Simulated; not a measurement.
# Y3Si8: the cost of one run

Method: DFT PBE, scalar-relativistic, plane waves, PAW.

## (1) The starting structure

Symmetry: Pmmm, No. 47, orthorhombic system. Conventional cell: a = 3.830 Å, b = 4.140 Å, c = 28.056 Å, α = 90.00°, β = 90.00°, γ = 90.00°. Around Si (site symmetry mm2) lie 2 Si at 2.21 Å and 2 Y at 3.03 Å. Si (site symmetry mm2) has 3 Si at 2.21 Å and 4 Y at 3.03 Å in its first shell of neighbours. Y (site symmetry mm2) has 12 Si at 3.03 Å in its first shell of neighbours. Around Si (site symmetry mm2) lie 3 Si at 2.21 Å and 6 Y at 3.03 Å. Y (site symmetry mmm) is surrounded by 12 Si at 3.03 Å.

As a file:

```cif
data_structure
_symmetry_space_group_name_H-M 'P 1'
_symmetry_Int_Tables_number 1
_cell_length_a 3.8300
_cell_length_b 4.1400
_cell_length_c 28.0563
_cell_angle_alpha 90.000
_cell_angle_beta 90.000
_cell_angle_gamma 90.000
_cell_volume 444.87
loop_
_atom_site_label
_atom_site_type_symbol
_atom_site_fract_x
_atom_site_fract_y
_atom_site_fract_z
_atom_site_occupancy
Si1 Si 0.50000 0.50000 0.30296 1
Si2 Si 0.00000 0.50000 0.34237 1
Y1 Y 0.50000 0.00000 0.38178 1
Si3 Si 0.00000 0.50000 0.42119 1
Si4 Si 0.50000 0.50000 0.46059 1
Y2 Y 0.00000 0.00000 0.50000 1
Si5 Si 0.50000 0.50000 0.53941 1
Si6 Si 0.00000 0.50000 0.57881 1
Y3 Y 0.50000 0.00000 0.61822 1
Si7 Si 0.00000 0.50000 0.65763 1
Si8 Si 0.50000 0.50000 0.69704 1
```

Slab cut from the bulk at the bulk's listed lattice constants, lower half held.

## (2) Relaxing the atoms

input.yaml

```yaml
crystal:
  lattice:
    - [3.83000117, 0.0, 0.0]
    - [0.0, 4.14, 0.0]
    - [0.0, 0.0, 28.0562612272]
  atoms:
    - { symbol: Si, position: [0.5, 0.5, 0.3029626767] }
    - { symbol: Si, position: [0.0, 0.5, 0.3423701434] }
    - { symbol: "Y", position: [0.5, 0.0, 0.3817776102] }
    - { symbol: Si, position: [0.0, 0.5, 0.4211850769] }
    - { symbol: Si, position: [0.5, 0.5, 0.4605925333] }
    - { symbol: "Y", position: [0.0, 0.0, 0.5] }
    - { symbol: Si, position: [0.5, 0.5, 0.5394074667] }
    - { symbol: Si, position: [0.0, 0.5, 0.5788149231] }
    - { symbol: "Y", position: [0.5, 0.0, 0.6182223898] }
    - { symbol: Si, position: [0.0, 0.5, 0.6576298566] }
    - { symbol: Si, position: [0.5, 0.5, 0.6970373233] }
basis:
  ecutwfc: 420.0
  fft_grid_basis: typed
kpoints:
  mp_grid: { grid: [7, 6, 1] }
hamiltonian:
  xc: pbe
  pseudopotentials: { kind: paw }
scf:
  occupations: { method: gaussian, width: 0.1 }
output:
  forces: true
  eigenvalues: true
efield:
  axis: 3
  dipole_correction: true
  ramp_width: 0.04
relax:
  adjacent_minimum: "off"
  f_tol: 0.04
  max_steps: 40
  constraints: [{ sites: [0, 1, 2, 3, 4] }]
```

Command:

```console
$ dft run input.yaml --threads 1 --pin off --max-ram 2211MiB --backend cpu --events-out ev --progress --plain --runs-dir out
```

Q: Estimate wall time and peak memory on 1 thread of Arm Neoverse V1, shared host.

About 5.4 min, with a peak of 0.64 GiB.
